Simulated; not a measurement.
# K3Si2: one candidate structure, part 3 of 3

Aim: relax K3Si2 from this start, anti-tetradymite type (R-3m, No. 166), and see where it ends.

DFT PBE, scalar-relativistic, plane waves, PAW. Earlier steps stand in the parts before.

## Step 4: Full relaxation

Contents of input.yaml:

```yaml
crystal:
  lattice:
    - [1.793345433, 1.0353884685, 15.2408006541]
    - [-1.793345433, 1.0353884685, 15.2408006541]
    - [0.0, -2.070776937, 15.2408006541]
  atoms:
    - { symbol: K, position: [0.0, 0.0, 0.0] }
    - { symbol: K, position: [0.2142578023, 0.2142578023, 0.2142578023] }
    - { symbol: K, position: [0.7857421977, 0.7857421977, 0.7857421977] }
    - { symbol: Si, position: [0.3943036512, 0.3943036512, 0.3943036512] }
    - { symbol: Si, position: [0.6056963488, 0.6056963488, 0.6056963488] }
basis:
  ecutwfc: 420
kpoints:
  mp_grid: { grid: [12, 12, 12] }
hamiltonian:
  xc: pbe
scf:
  occupations: { method: gaussian, width: 0.1 }
output:
  forces: true
  stress: true
  eigenvalues: true
relax:
  adjacent_minimum: "off"
  f_tol: 0.01
  max_steps: 80
  cell: { stress_tol: 0.05 }
```

On the command line:

```sh
$ dft run input.yaml --threads 1 --pin off --max-ram 2560MiB --backend cpu --events-out ev --progress --plain --runs-dir out
```

The program printed:

```text
Warning: RAYON_NUM_THREADS=1 ignored (pool sized by the plan → 1); use --threads N
basis.fft_grid_basis auto: the FFT boxes are laid along the combinations [[1, 0, -1], [0, 1, -1], [0, 0, 1]] of the cell's own vectors, 3.587, 3.587 and 15.381 Å long. The dense box has 24×24×108 points. Along the cell's own vectors, as sized, it would have 108×108×108, 20.25 times as many. Of the 12 symmetry operations that the crystal satisfies within crystal.symmetry.tolerance (time reversal apart; of a slab, those that keep its plane) the dense box along the cell's own vectors carries 12, and the one as laid loses 8 of those. basis.fft_grid_basis: typed keeps the cell's own vectors: state it where this run's energies or levels are differenced outside the engine with another run's, or held beside a run that keeps those vectors.
Engine: dft, aarch64-unknown-linux-gnu
Pseudopotentials: kind: paw
Pseudopotential: K, paw, valence charge 9, recommended cutoff 420 eV (normal), K.paw
Pseudopotential: Si, paw, valence charge 4, recommended cutoff 420 eV (normal), Si.paw
Functional definition: PBE
  parameter kappa = 0.804
  parameter beta = 0.06672455060314922
  exchange = pbe_x(kappa = kappa, mu = beta*pi^2/3)
  correlation = pbe_c(beta = beta)
Crystal: 5 atoms, lattice volume = 169.796 Å³
Basis set: ecut = 420 eV, 3243 PW (Γ), FFT grids on a1−a3, a2−a3, a3, exchange–correlation on 48×48×216 points (8 copies of the dense FFT grid, shifted against one another)
Bands: 23, of which v1, the nominal top of the filled ones, is band 18 counted from 1 (17 counted from 0)
Symmetry: 12 space group operations
Space group: R-3m (ITA 166), of the structure as read, at distance tolerance 5.5e-5 Å
k-points: 189 of 1728
Non-local potential: K, projectors of the file, l = 0: 3, l = 1: 2, l = 2: 2
Non-local potential: Si, projectors of the file, l = 0: 2, l = 1: 2, l = 2: 2
PAW form: soft (Blöchl's): semilocal exchange-correlation on the pseudo side does not see the compensation charge
PAW one-centre angular grid: K, 110 points (default); XC on 64 Gauss nodes
PAW one-centre angular grid: Si, 110 points (default); XC on 64 Gauss nodes
Initial density: superposition of atomic densities (neutral atoms: chi_scale 0, normalization atom), corrected by the library's trained network
Initial wavefunctions: pseudopotential atomic-orbital guess
Functional: x = pbe(κ = 0.804, μ = 0.2195149727645171), c = pbe(β = 0.06672455060314922)
SCF iter   1: F=—  HF=-5881.576950 eV  |F-HF|=—  |Δ(HF+E_count)|=         —  Δρ=2.23e-3  dr2=3.80e-2  ethr=1.77e-3  ⟨swp⟩=7.7  Hψ=22269  notcnv=0
preconditioner: auto → Kerker (q_TF=auto, 2.097 Å⁻¹)  [metal: Δε(μ)=0.004 eV  Ē_g=4.742 eV  σ=0.100 eV  W_gap=0.02  n_scr=28 (ndim 8)  ℏωp=9.5 eV  f_vac=0.000  D(μ)=3.30/eV (n_scr^D=8)]
SCF iter   2: F=—  HF=-5881.572632 eV  |F-HF|=—  |Δ(HF+E_count)|=   4.32e-3  Δρ=1.30e-3  dr2=1.26e-2  ethr=1.09e-4  ⟨swp⟩=1.0  Hψ=5860  notcnv=0  defer=1
SCF iter   3: F=—  HF=-5881.571266 eV  |F-HF|=—  |Δ(HF+E_count)|=   1.37e-3  Δρ=3.13e-4  dr2=1.31e-3  ethr=3.59e-5  ⟨swp⟩=1.7  Hψ=4586  notcnv=0  defer=1
SCF iter   4: F=—  HF=-5881.571126 eV  |F-HF|=—  |Δ(HF+E_count)|=   1.40e-4  Δρ=1.50e-4  dr2=1.93e-4  ethr=3.75e-6  ⟨swp⟩=1.3  Hψ=4408  notcnv=0  defer=1
SCF iter   5: F=—  HF=-5881.571107 eV  |F-HF|=—  |Δ(HF+E_count)|=   1.98e-5  Δρ=3.17e-5  dr2=5.19e-6  ethr=5.50e-7  ⟨swp⟩=2.3  Hψ=6020  notcnv=0  defer=1
SCF iter   6: F=—  HF=-5881.571109 eV  |F-HF|=—  |Δ(HF+E_count)|=   2.87e-6  Δρ=1.43e-5  dr2=6.66e-7  ethr=1.48e-8  ⟨swp⟩=2.4  Hψ=6296  notcnv=0  defer=1
SCF iter   7: F=—  HF=-5881.571109 eV  |F-HF|=—  |Δ(HF+E_count)|=   3.08e-8  Δρ=3.45e-6  dr2=1.45e-7  ethr=2.86e-10  ⟨swp⟩=8.1  Hψ=21513  notcnv=0
SCF iter   8: F=-5881.571109 eV  HF=-5881.571109 eV  |F-HF|=3.12e-8  |Δ(HF+E_count)|=   4.79e-9  Δρ=1.81e-6  dr2=3.66e-8  ethr=2.86e-10  ⟨swp⟩=3.6  Hψ=11873  notcnv=0
SCF 1 converged in 8 iterations: F = -5881.571109 eV  dr2 = 3.66e-8
relax step   1: F+E_penalty+E_count = -5881.57110941 eV  Δ(F+E_penalty+E_count) = +0.000e0 eV  max|allowed force component| = 5.478e-2 eV/Å  Δτ_max = 0.0000 Å  P = -0.026 GPa  Ω = 169.796 Å³  (8 SCF iters, dr2 threshold 1.00e-7 eV, accepted)
Crystal: 5 atoms, lattice volume = 170.791 Å³
Basis set: ecut = 420 eV, 3309 PW (Γ), FFT grids on a1−a3, a2−a3, a3, exchange–correlation on 48×48×216 points (8 copies of the dense FFT grid, shifted against one another)
Initial density: handed on by an earlier stage of this run
Initial wavefunctions: those handed on with the density
iter 1 solved again at ethr=2.16e-4 eV; its pass at ethr=3.10e-3 eV (dr2=7.55e-2 eV) is discarded
SCF iter   1: F=—  HF=-5881.579932 eV  |F-HF|=—  |Δ(HF+E_count)|=         —  Δρ=1.70e-3  dr2=6.26e-2  ethr=2.16e-4  ⟨swp⟩=1.0  Hψ=22531  notcnv=0
preconditioner: auto → Kerker (q_TF=auto, 2.095 Å⁻¹)  [metal: Δε(μ)=0.013 eV  Ē_g=4.745 eV  σ=0.100 eV  W_gap=0.07  n_scr=28 (ndim 8)  ℏωp=9.4 eV  f_vac=0.000  D(μ)=3.43/eV (n_scr^D=8)]
SCF iter   2: F=—  HF=-5881.576717 eV  |F-HF|=—  |Δ(HF+E_count)|=   3.21e-3  Δρ=1.00e-3  dr2=2.99e-2  ethr=1.79e-4  ⟨swp⟩=1.0  Hψ=4347  notcnv=0
SCF iter   3: F=—  HF=-5881.574160 eV  |F-HF|=—  |Δ(HF+E_count)|=   2.56e-3  Δρ=2.35e-4  dr2=1.46e-3  ethr=8.53e-5  ⟨swp⟩=1.0  Hψ=4347  notcnv=0
SCF iter   4: F=—  HF=-5881.574072 eV  |F-HF|=—  |Δ(HF+E_count)|=   8.83e-5  Δρ=8.94e-5  dr2=1.36e-4  ethr=4.18e-6  ⟨swp⟩=1.4  Hψ=4442  notcnv=0
SCF iter   5: F=—  HF=-5881.574072 eV  |F-HF|=—  |Δ(HF+E_count)|=   3.02e-8  Δρ=2.92e-5  dr2=7.27e-6  ethr=3.88e-7  ⟨swp⟩=2.0  Hψ=4917  notcnv=0
SCF iter   6: F=—  HF=-5881.574071 eV  |F-HF|=—  |Δ(HF+E_count)|=   5.15e-7  Δρ=8.84e-6  dr2=4.78e-7  ethr=2.08e-8  ⟨swp⟩=2.0  Hψ=5148  notcnv=0
SCF iter   7: F=-5881.574071 eV  HF=-5881.574071 eV  |F-HF|=2.56e-9  |Δ(HF+E_count)|=   4.01e-9  Δρ=2.50e-6  dr2=2.05e-8  ethr=1.27e-9  ⟨swp⟩=6.0  Hψ=18975  notcnv=0
SCF 2 converged in 7 iterations: F = -5881.574071 eV  dr2 = 2.05e-8
relax step   2: F+E_penalty+E_count = -5881.57407105 eV  Δ(F+E_penalty+E_count) = -2.962e-3 eV  max|allowed force component| = 1.692e-2 eV/Å  Δτ_max = 0.0564 Å  P = +0.099 GPa  Ω = 170.791 Å³  energy of the carried Pulay correction = -3.431e-5 eV  (7 SCF iters, dr2 threshold 4.44e-7 eV, accepted)
Crystal: 5 atoms, lattice volume = 170.858 Å³
Basis set: ecut = 420 eV, 3285 PW (Γ), FFT grids on a1−a3, a2−a3, a3, exchange–correlation on 48×48×216 points (8 copies of the dense FFT grid, shifted against one another)
iter 1 solved again at ethr=1.88e-6 eV; its pass at ethr=3.10e-3 eV (dr2=6.56e-4 eV) is discarded
SCF iter   1: F=—  HF=-5881.575783 eV  |F-HF|=—  |Δ(HF+E_count)|=         —  Δρ=4.51e-4  dr2=5.49e-4  ethr=1.88e-6  ⟨swp⟩=2.4  Hψ=25244  notcnv=0
preconditioner: auto → Kerker (q_TF=auto, 2.095 Å⁻¹)  [metal: Δε(μ)=0.003 eV  Ē_g=4.704 eV  σ=0.100 eV  W_gap=0.02  n_scr=28 (ndim 8)  ℏωp=9.4 eV  f_vac=0.000  D(μ)=3.47/eV (n_scr^D=8)]
SCF iter   2: F=—  HF=-5881.575712 eV  |F-HF|=—  |Δ(HF+E_count)|=   7.09e-5  Δρ=2.56e-4  dr2=1.69e-4  ethr=1.57e-6  ⟨swp⟩=1.4  Hψ=4446  notcnv=0
SCF iter   3: F=—  HF=-5881.575685 eV  |F-HF|=—  |Δ(HF+E_count)|=   2.70e-5  Δρ=5.15e-5  dr2=1.05e-5  ethr=4.83e-7  ⟨swp⟩=2.0  Hψ=4959  notcnv=0
SCF iter   4: F=—  HF=-5881.575695 eV  |F-HF|=—  |Δ(HF+E_count)|=   1.03e-5  Δρ=2.08e-5  dr2=3.18e-6  ethr=2.99e-8  ⟨swp⟩=2.8  Hψ=6706  notcnv=0
SCF iter   5: F=—  HF=-5881.575695 eV  |F-HF|=—  |Δ(HF+E_count)|=   5.11e-7  Δρ=7.11e-6  dr2=4.77e-7  ethr=9.07e-9  ⟨swp⟩=2.3  Hψ=6194  notcnv=0
SCF iter   6: F=-5881.575695 eV  HF=-5881.575695 eV  |F-HF|=2.52e-8  |Δ(HF+E_count)|=   6.60e-8  Δρ=2.33e-6  dr2=4.14e-8  ethr=2.78e-10  ⟨swp⟩=4.9  Hψ=17191  notcnv=0
SCF 3 converged in 6 iterations: F = -5881.575695 eV  dr2 = 4.14e-8
relax step   3: F+E_penalty+E_count = -5881.57569484 eV  Δ(F+E_penalty+E_count) = -1.624e-3 eV  max|allowed force component| = 6.012e-3 eV/Å  Δτ_max = 0.0162 Å  P = +0.111 GPa  Ω = 170.858 Å³  energy of the carried Pulay correction = -3.664e-5 eV  (6 SCF iters, dr2 threshold 9.75e-8 eV, accepted)
Crystal: 5 atoms, lattice volume = 171.720 Å³
Basis set: ecut = 420 eV, 3315 PW (Γ), FFT grids on a1−a3, a2−a3, a3, exchange–correlation on 48×48×216 points (8 copies of the dense FFT grid, shifted against one another)
iter 1 solved again at ethr=5.02e-6 eV; its pass at ethr=3.10e-3 eV (dr2=1.76e-3 eV) is discarded
SCF iter   1: F=—  HF=-5881.576540 eV  |F-HF|=—  |Δ(HF+E_count)|=         —  Δρ=2.74e-4  dr2=1.61e-3  ethr=5.02e-6  ⟨swp⟩=2.7  Hψ=24602  notcnv=0
preconditioner: auto → Kerker (q_TF=auto, 2.093 Å⁻¹)  [metal: Δε(μ)=0.002 eV  Ē_g=4.696 eV  σ=0.100 eV  W_gap=0.01  n_scr=28 (ndim 8)  ℏωp=9.4 eV  f_vac=0.000  D(μ)=3.48/eV (n_scr^D=8)]
SCF iter   2: F=—  HF=-5881.576481 eV  |F-HF|=—  |Δ(HF+E_count)|=   5.98e-5  Δρ=1.69e-4  dr2=7.66e-4  ethr=4.59e-6  ⟨swp⟩=1.0  Hψ=4347  notcnv=0
SCF iter   3: F=—  HF=-5881.576430 eV  |F-HF|=—  |Δ(HF+E_count)|=   5.10e-5  Δρ=4.13e-5  dr2=4.57e-5  ethr=2.19e-6  ⟨swp⟩=1.0  Hψ=4347  notcnv=0
SCF iter   4: F=—  HF=-5881.576430 eV  |F-HF|=—  |Δ(HF+E_count)|=   2.33e-7  Δρ=2.43e-5  dr2=4.74e-6  ethr=1.31e-7  ⟨swp⟩=1.0  Hψ=4347  notcnv=0
SCF iter   5: F=—  HF=-5881.576429 eV  |F-HF|=—  |Δ(HF+E_count)|=   8.92e-7  Δρ=8.80e-6  dr2=4.58e-7  ethr=1.35e-8  ⟨swp⟩=2.0  Hψ=5906  notcnv=0
SCF iter   6: F=—  HF=-5881.576429 eV  |F-HF|=—  |Δ(HF+E_count)|=   1.10e-7  Δρ=3.35e-6  dr2=7.19e-8  ethr=1.31e-9  ⟨swp⟩=2.0  Hψ=6453  notcnv=0
SCF iter   7: F=-5881.576429 eV  HF=-5881.576429 eV  |F-HF|=1.11e-8  |Δ(HF+E_count)|=   6.06e-9  Δρ=1.21e-6  dr2=1.36e-8  ethr=1.51e-10  ⟨swp⟩=4.4  Hψ=13915  notcnv=0
SCF 4 converged in 7 iterations: F = -5881.576429 eV  dr2 = 1.36e-8
relax step   4: F+E_penalty+E_count = -5881.57642876 eV  Δ(F+E_penalty+E_count) = -7.339e-4 eV  max|allowed force component| = 3.482e-3 eV/Å  Δτ_max = 0.0061 Å  P = +0.073 GPa  Ω = 171.720 Å³  energy of the carried Pulay correction = -6.617e-5 eV  (7 SCF iters, dr2 threshold 5.28e-8 eV, accepted)
Crystal: 5 atoms, lattice volume = 172.807 Å³
Basis set: ecut = 420 eV, 3339 PW (Γ), FFT grids on a1−a3, a2−a3, a3, exchange–correlation on 48×48×216 points (8 copies of the dense FFT grid, shifted against one another)
iter 1 solved again at ethr=5.93e-6 eV; its pass at ethr=3.10e-3 eV (dr2=2.07e-3 eV) is discarded
SCF iter   1: F=—  HF=-5881.576805 eV  |F-HF|=—  |Δ(HF+E_count)|=         —  Δρ=2.35e-4  dr2=2.11e-3  ethr=5.93e-6  ⟨swp⟩=2.3  Hψ=23817  notcnv=0
preconditioner: auto → Kerker (q_TF=auto, 2.091 Å⁻¹)  [metal: Δε(μ)=0.003 eV  Ē_g=4.685 eV  σ=0.100 eV  W_gap=0.02  n_scr=28 (ndim 8)  ℏωp=9.4 eV  f_vac=0.000  D(μ)=3.50/eV (n_scr^D=8)]
SCF iter   2: F=—  HF=-5881.576721 eV  |F-HF|=—  |Δ(HF+E_count)|=   8.45e-5  Δρ=1.41e-4  dr2=1.02e-3  ethr=5.93e-6  ⟨swp⟩=1.0  Hψ=4347  notcnv=0
SCF iter   3: F=—  HF=-5881.576644 eV  |F-HF|=—  |Δ(HF+E_count)|=   7.63e-5  Δρ=3.91e-5  dr2=5.30e-5  ethr=2.90e-6  ⟨swp⟩=1.0  Hψ=4347  notcnv=0
SCF iter   4: F=—  HF=-5881.576647 eV  |F-HF|=—  |Δ(HF+E_count)|=   2.66e-6  Δρ=1.96e-5  dr2=5.61e-6  ethr=1.52e-7  ⟨swp⟩=1.0  Hψ=4347  notcnv=0
SCF iter   5: F=—  HF=-5881.576647 eV  |F-HF|=—  |Δ(HF+E_count)|=   2.54e-7  Δρ=7.55e-6  dr2=5.19e-7  ethr=1.60e-8  ⟨swp⟩=1.9  Hψ=4692  notcnv=0
SCF iter   6: F=—  HF=-5881.576647 eV  |F-HF|=—  |Δ(HF+E_count)|=   1.23e-7  Δρ=3.35e-6  dr2=4.48e-8  ethr=1.48e-9  ⟨swp⟩=2.0  Hψ=5895  notcnv=0
SCF iter   7: F=-5881.576647 eV  HF=-5881.576647 eV  |F-HF|=4.49e-9  |Δ(HF+E_count)|=   3.60e-9  Δρ=1.02e-6  dr2=6.85e-9  ethr=4.82e-11  ⟨swp⟩=4.3  Hψ=14079  notcnv=0
SCF 5 converged in 7 iterations: F = -5881.576647 eV  dr2 = 6.85e-9
relax step   5: F+E_penalty+E_count = -5881.57664666 eV  Δ(F+E_penalty+E_count) = -2.179e-4 eV  max|allowed force component| = 1.043e-3 eV/Å  Δτ_max = 0.0047 Å  P = +0.007 GPa  Ω = 172.807 Å³  energy of the carried Pulay correction = -1.033e-4 eV  (7 SCF iters, dr2 threshold 1.69e-8 eV, accepted)
Basis set: ecut = 420 eV, 3339 PW (Γ), FFT grids on a1−a3, a2−a3, a3, exchange–correlation on 50×50×216 points (8 copies of the dense FFT grid, shifted against one another)
Initial wavefunctions: pseudopotential atomic-orbital guess (no wavefunctions were taken with the density)
iter 1 solved again at ethr=2.66e-6 eV; its pass at ethr=3.10e-3 eV (dr2=9.30e-4 eV) is discarded
SCF iter   1: F=—  HF=-5881.576653 eV  |F-HF|=—  |Δ(HF+E_count)|=         —  Δρ=9.91e-6  dr2=4.22e-8  ethr=2.66e-6  ⟨swp⟩=2.5  Hψ=31857  notcnv=0
eigensolver tolerance schedule: the retry pair's looser diagonalisation over-reported the residual by 22053.81 of it (diagonalisation noise at an unbounded share of the residual, at the tolerance the schedule requests for it); recorded, not acted on — ethr = c·dr2/N_el stays at c = 1.0e-1
preconditioner: auto → Kerker (q_TF=auto, 2.091 Å⁻¹)  [metal: Δε(μ)=0.001 eV  Ē_g=4.680 eV  σ=0.100 eV  W_gap=0.01  n_scr=28 (ndim 8)  ℏωp=9.4 eV  f_vac=0.000  D(μ)=3.52/eV (n_scr^D=8)]
SCF iter   2: F=—  HF=-5881.576746 eV  |F-HF|=—  |Δ(HF+E_count)|=   9.37e-5  Δρ=5.15e-6  dr2=5.27e-9  ethr=1.21e-10  ⟨swp⟩=3.0  Hψ=8692  notcnv=0
SCF iter   3: F=—  HF=-5881.576747 eV  |F-HF|=—  |Δ(HF+E_count)|=   2.55e-7  Δρ=1.87e-6  dr2=1.42e-9  ethr=1.51e-11  ⟨swp⟩=2.2  Hψ=7215  notcnv=0
SCF iter   4: F=—  HF=-5881.576747 eV  |F-HF|=—  |Δ(HF+E_count)|=   3.50e-8  Δρ=1.73e-7  dr2=3.88e-10  ethr=4.05e-12  ⟨swp⟩=2.2  Hψ=7216  notcnv=0
SCF iter   5: F=—  HF=-5881.576747 eV  |F-HF|=—  |Δ(HF+E_count)|=  3.00e-11  Δρ=7.32e-8  dr2=7.03e-11  ethr=1.11e-12  ⟨swp⟩=2.0  Hψ=5002  notcnv=0
SCF iter   6: F=-5881.576747 eV  HF=-5881.576747 eV  |F-HF|=1.36e-11  |Δ(HF+E_count)|=  8.19e-12  Δρ=2.45e-8  dr2=1.56e-11  ethr=1.00e-12  ⟨swp⟩=4.4  Hψ=14441  notcnv=0
SCF 6 converged in 6 iterations: F = -5881.576747 eV  dr2 = 1.56e-11
relax step   6: F+E_penalty+E_count = -5881.57674679 eV  Δ(F+E_penalty+E_count) = -1.001e-4 eV  max|allowed force component| = 1.020e-3 eV/Å  Δτ_max = 0.0000 Å  P = +0.008 GPa  Ω = 172.807 Å³  stress off target by 7.80e-3 GPa  SCF on the basis re-selected at this cell (its energy is not comparable with the rows above)  (6 SCF iters)
basis re-selected at this cell: Δ(F+E_penalty+E_count) = -1.001e-4 eV, ΔP = +0.001 GPa vs the last step (what re-selecting the basis moved, of the pressure what is left beyond the Pulay correction that the steps carried, after the strain that the cell walked since its last selection, with what the two solves' SCF thresholds leave and, on support functions, any second-order correction that the steps lacked; it is no measure of the basis error at this ecutwfc). The dense FFT grid was sized anew with the basis: this SCF ran on 25×25×108 points, the steps before it on 24×24×108, so part of this shift can come from that change (see relax.cell in the input reference). This SCF's stress stands 7.80e-3 GPa from its target on what of the cell is left free (relax.cell.stress_tol is 5.00e-2 GPa) and its largest allowed force component is 1.02e-3 eV/Å (relax.f_tol is 1.00e-2 eV/Å): within both
SCF converged after 6 iterations
Free energy (F): -5881.576747 eV
Harris-Foulkes:  -5881.576747 eV  (|F-HF|=1.36e-11)
Internal energy: -5881.559152 eV  (E = F + TS)
E sigma→0 (E₀):  -5881.567950 eV
Entropy (-TS):   -0.017594 eV (-3.519 meV/atom)
Fermi energy:    4.196293 eV
--- Per-component energies (eV) ---
  E_band       = -338.312384
  E_kinetic    = 833.241745
  E_local      = -2014.031496  (includes V_loc(G=0)·N_el)
  E_nonlocal   = 90.705060
  E_hartree    = 711.625149
  E_xc         = -510.751803
  E_vxc        = -581.180200  (∫ρ·V_xc dr)
  E_paw        = -3369.515712  (= ΣΔE_a)
  E_vpaw       = -90.297770  (= ΣTr[D̂ρ^β])
  E_aug_tail   = 0.000006  (compensation charges beyond the density's cutoff)
  E_ewald      = -1622.832100
  E_smearing   = -0.017594  (= −TS)
  E_closure    = 0.000000  (closes the sum)
  Σ components = -5881.576747   (vs F -5881.576747, Δ=0.00e0)
--- Forces (eV/Å), atoms counted from 1 ---
  atom   1  K      0.00000000     0.00000000     0.00000000
  atom   2  K      0.00000000     0.00000000     0.00102039
  atom   3  K     -0.00000000    -0.00000000    -0.00102039
  atom   4  Si    -0.00000000    -0.00000000     0.00082999
  atom   5  Si     0.00000000     0.00000000    -0.00082999
  max |Σ_I F_I| component: 1.16e-18 eV/Å
--- Stress (GPa, compression-positive) ---
        0.007804      -0.000000      -0.000000
       -0.000000       0.007804       0.000000
       -0.000000       0.000000       0.007610
  P = ⅓ Tr σ = 0.0077 GPa (0.077 kbar)
--- Band table (eV; the first three rows and the last of 189) ---
  k-point 0: bands = ["-27.3543", "-27.3530", "-26.6164", "-10.8333", "-10.7984", "-10.6338", "-10.6338", "-10.6328", "-10.6328", "-10.0754", "-9.9107", "-9.9107", "-3.4458", "-3.2839", "1.7900", "2.6576", "3.1239", "5.3629", "5.8810", "7.4126", "7.7985", "7.7985", "7.9147"]
  k-point 1: bands = ["-27.3496", "-27.3484", "-26.6118", "-10.8249", "-10.7914", "-10.6740", "-10.6733", "-10.6424", "-10.6412", "-10.0668", "-9.9514", "-9.9192", "-3.3591", "-3.2059", "1.9130", "2.7434", "3.2168", "5.4498", "6.0067", "7.2127", "7.3116", "7.5212", "7.6755"]
  k-point 2: bands = ["-27.3369", "-27.3358", "-26.5991", "-10.8021", "-10.7873", "-10.7822", "-10.7664", "-10.6657", "-10.6642", "-10.0607", "-10.0430", "-9.9424", "-3.1053", "-2.9767", "2.2649", "2.9781", "3.4766", "5.6945", "6.0079", "6.0555", "6.3953", "7.3635", "7.4268"]
  k-point 188: bands = ["-27.3543", "-27.3530", "-26.6164", "-10.8335", "-10.7982", "-10.6338", "-10.6338", "-10.6328", "-10.6328", "-10.0755", "-9.9107", "-9.9107", "-3.4419", "-3.2884", "2.0525", "2.1056", "3.6626", "4.7046", "6.7294", "6.9307", "7.8004", "7.8004", "7.9124"]
--- Relaxed structure (5 steps of the walk, 5 accepted, 1 SCFs on fresh bases) ---
  F+E_penalty+E_count = -5881.57674679 eV   max|allowed force component| = 1.020e-3 eV/Å   (the final SCF, on the basis selected at the relaxed cell)
  cell:  # Å, volume = 172.8073 Å³
    - [1.8150694751015624, 1.0479308500477573, 15.14205630122694]
    - [-1.8150694751015624, 1.0479308500477573, 15.14205630122694]
    - [6.3562547053873874e-18, -2.0958617000955146, 15.14205630122694]
  atoms:
    - { symbol: K, position: [-4.5528407997650274e-20, -4.5528407997650556e-20, -4.552840799765053e-20] }
    - { symbol: K, position: [0.21511405445660733, 0.21511405445660733, 0.21511405445660733] }
    - { symbol: K, position: [0.7848859455433926, 0.7848859455433926, 0.7848859455433926] }
    - { symbol: Si, position: [0.394051058381036, 0.394051058381036, 0.394051058381036] }
    - { symbol: Si, position: [0.605948941618964, 0.605948941618964, 0.605948941618964] }
```

Wall time 4.8 min (1 thread of Arm Neoverse V1, shared host); peak memory 0.79 GiB.

Step by step:

| step | energy from step 1 (eV/cell) | largest force component (eV/Å) | pressure (GPa) | volume (Å³) |
| --- | --- | --- | --- | --- |
| 1 | 0.0000 | 0.0548 | -0.03 | 169.80 |
| 2 | -0.0030 | 0.0169 | 0.10 | 170.79 |
| 3 | -0.0046 | 0.0060 | 0.11 | 170.86 |
| 4 | -0.0053 | 0.0035 | 0.07 | 171.72 |
| 5 | -0.0055 | 0.0010 | 0.01 | 172.81 |
| 6 | -0.0056 | 0.0010 | 0.01 | 172.81 |

Step 1 is the start. Step 6 repeats the geometry before it on a plane-wave basis chosen anew for that cell, so its energy need not be comparable with the rows above.

Lengths and angles in the start's conventional setting:

|  | before | after | change |
| --- | --- | --- | --- |
| a (Å) | 3.587 | 3.630 | +1.2 % |
| b (Å) | 3.587 | 3.630 | +1.2 % |
| c (Å) | 45.722 | 45.426 | -0.6 % |
| volume (Å³/atom) | 33.96 | 34.56 | +1.8 % |
| shortest distance (Å) | 3.368 | 3.349 | -0.6 % |
| space group (0.01 Å) | R-3m | R-3m | same |

The run keeps the 12 symmetry operations of the start, so it could not have lowered the symmetry.

## Step 5: Results

What follows sums up all 3 parts. Changes of volume or cell count from the first structure of part 1.

Formation energies count from the elements, computed with the same settings in runs not shown here.

| quantity | value |
| --- | --- |
| cell (conventional) | a = 3.630 Å, b = 3.630 Å, c = 45.426 Å, α = 90.00°, β = 90.00°, γ = 120.00° |
| space group | R-3m (No. 166) |
| volume | 34.56 Å³/atom |
| gap on the mesh | none (metal) |
| formation energy from the elements | +0.681 eV/atom |

What this shows: The space group stayed R-3m, and from the first guess the volume went from 28.34 to 34.56 Å³/atom. The formation energy of +0.68 eV/atom is positive, so the elements lie lower than this structure; another structure of the compound can lie lower.
